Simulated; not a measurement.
# Si63Bi (Bi donor in Si, 64-site cell): the cost of one run

Method: DFT PBE, scalar-relativistic, plane waves, PAW.

## 1. The starting structure

Symmetry: P-43m, No. 215, cubic system. Conventional cell: a = 10.862 Å, b = 10.862 Å, c = 10.862 Å, α = 90.00°, β = 90.00°, γ = 90.00°. Bi (site symmetry -43m) has 4 Si at 2.35 Å as nearest neighbours. Si (site symmetry 3m) is surrounded by 1 Bi at 2.35 Å and 3 Si at 2.35 Å. Si (site symmetry m) has 4 Si at 2.35 Å as nearest neighbours. Si (site symmetry -42m) is surrounded by 4 Si at 2.35 Å. Si (site symmetry 3m) is surrounded by 4 Si at 2.35 Å. Only part of the 10 independent sites is listed.

As a file:

```cif
data_structure
_symmetry_space_group_name_H-M 'P-43m'
_symmetry_Int_Tables_number 215
_cell_length_a 10.8620
_cell_length_b 10.8620
_cell_length_c 10.8620
_cell_angle_alpha 90.000
_cell_angle_beta 90.000
_cell_angle_gamma 90.000
_cell_volume 1281.53
loop_
_atom_site_label
_atom_site_type_symbol
_atom_site_symmetry_multiplicity
_atom_site_Wyckoff_symbol
_atom_site_fract_x
_atom_site_fract_y
_atom_site_fract_z
_atom_site_occupancy
Bi1 Bi 1 a 0.00000 0.00000 0.00000 1
Si1 Si 4 e 0.12500 0.12500 0.12500 1
Si2 Si 12 i 0.00000 0.25000 0.25000 1
Si3 Si 12 i 0.12500 0.12500 0.62500 1
Si4 Si 3 d 0.00000 0.00000 0.50000 1
Si5 Si 12 i 0.12500 0.62500 0.62500 1
Si6 Si 12 i 0.50000 0.25000 0.25000 1
Si7 Si 4 e 0.62500 0.62500 0.62500 1
Si8 Si 3 c 0.00000 0.50000 0.50000 1
Si9 Si 1 b 0.50000 0.50000 0.50000 1
```

## 2. Relaxing the atoms: Si63Bi defect cell, total moment held at 1 μB

Contents of input.yaml:

```yaml
crystal:
  lattice:
    - [10.862, 0.0, 0.0]
    - [0.0, 10.862, 0.0]
    - [0.0, 0.0, 10.862]
  atoms:
    - { symbol: Bi, position: [0.0, 0.0, 0.0], spin: 1.0 }
    - { symbol: Si, position: [0.125, 0.125, 0.125] }
    - { symbol: Si, position: [0.125, 0.875, 0.875] }
    - { symbol: Si, position: [0.875, 0.125, 0.875] }
    - { symbol: Si, position: [0.875, 0.875, 0.125] }
    - { symbol: Si, position: [0.0, 0.25, 0.25] }
    - { symbol: Si, position: [0.0, 0.25, 0.75] }
    - { symbol: Si, position: [0.0, 0.75, 0.25] }
    - { symbol: Si, position: [0.0, 0.75, 0.75] }
    - { symbol: Si, position: [0.25, 0.0, 0.25] }
    - { symbol: Si, position: [0.25, 0.0, 0.75] }
    - { symbol: Si, position: [0.75, 0.0, 0.25] }
    - { symbol: Si, position: [0.75, 0.0, 0.75] }
    - { symbol: Si, position: [0.25, 0.25, 0.0] }
    - { symbol: Si, position: [0.25, 0.75, 0.0] }
    - { symbol: Si, position: [0.75, 0.25, 0.0] }
    - { symbol: Si, position: [0.75, 0.75, 0.0] }
    - { symbol: Si, position: [0.125, 0.125, 0.625] }
    - { symbol: Si, position: [0.125, 0.625, 0.125] }
    - { symbol: Si, position: [0.625, 0.125, 0.125] }
    - { symbol: Si, position: [0.125, 0.375, 0.875] }
    - { symbol: Si, position: [0.125, 0.875, 0.375] }
    - { symbol: Si, position: [0.625, 0.875, 0.875] }
    - { symbol: Si, position: [0.375, 0.125, 0.875] }
    - { symbol: Si, position: [0.875, 0.125, 0.375] }
    - { symbol: Si, position: [0.875, 0.625, 0.875] }
    - { symbol: Si, position: [0.375, 0.875, 0.125] }
    - { symbol: Si, position: [0.875, 0.375, 0.125] }
    - { symbol: Si, position: [0.875, 0.875, 0.625] }
    - { symbol: Si, position: [0.0, 0.0, 0.5] }
    - { symbol: Si, position: [0.0, 0.5, 0.0] }
    - { symbol: Si, position: [0.5, 0.0, 0.0] }
    - { symbol: Si, position: [0.125, 0.625, 0.625] }
    - { symbol: Si, position: [0.625, 0.125, 0.625] }
    - { symbol: Si, position: [0.625, 0.625, 0.125] }
    - { symbol: Si, position: [0.125, 0.375, 0.375] }
    - { symbol: Si, position: [0.625, 0.375, 0.875] }
    - { symbol: Si, position: [0.625, 0.875, 0.375] }
    - { symbol: Si, position: [0.375, 0.125, 0.375] }
    - { symbol: Si, position: [0.375, 0.625, 0.875] }
    - { symbol: Si, position: [0.875, 0.625, 0.375] }
    - { symbol: Si, position: [0.375, 0.375, 0.125] }
    - { symbol: Si, position: [0.375, 0.875, 0.625] }
    - { symbol: Si, position: [0.875, 0.375, 0.625] }
    - { symbol: Si, position: [0.5, 0.25, 0.25] }
    - { symbol: Si, position: [0.5, 0.25, 0.75] }
    - { symbol: Si, position: [0.5, 0.75, 0.25] }
    - { symbol: Si, position: [0.5, 0.75, 0.75] }
    - { symbol: Si, position: [0.25, 0.5, 0.25] }
    - { symbol: Si, position: [0.25, 0.5, 0.75] }
    - { symbol: Si, position: [0.75, 0.5, 0.25] }
    - { symbol: Si, position: [0.75, 0.5, 0.75] }
    - { symbol: Si, position: [0.25, 0.25, 0.5] }
    - { symbol: Si, position: [0.25, 0.75, 0.5] }
    - { symbol: Si, position: [0.75, 0.25, 0.5] }
    - { symbol: Si, position: [0.75, 0.75, 0.5] }
    - { symbol: Si, position: [0.625, 0.625, 0.625] }
    - { symbol: Si, position: [0.625, 0.375, 0.375] }
    - { symbol: Si, position: [0.375, 0.625, 0.375] }
    - { symbol: Si, position: [0.375, 0.375, 0.625] }
    - { symbol: Si, position: [0.0, 0.5, 0.5] }
    - { symbol: Si, position: [0.5, 0.0, 0.5] }
    - { symbol: Si, position: [0.5, 0.5, 0.0] }
    - { symbol: Si, position: [0.5, 0.5, 0.5] }
magnetization:
  spin_polarized: true
  initial_magnetization: 1
  spin_locking: { lock_magnetization: hard }
scf:
  occupations: { method: fixed }
output:
  forces: true
  stress: false
  eigenvalues: true
  efg: {}
kpoints:
  mp_grid: { grid: [1, 1, 1] }
hamiltonian:
  xc: pbe
relax:
  f_tol: 0.01
  max_steps: 60
```

Started as:

```bash
> dft run input.yaml --threads 8 --pin off --max-ram 16384MiB --backend cpu --events-out ev --progress --plain --runs-dir out
```

**Question.** How long does this run take on 8 threads of Arm Neoverse V2, shared host, and how much memory does it need?

About 31 s, with a peak of 1.8 GiB.
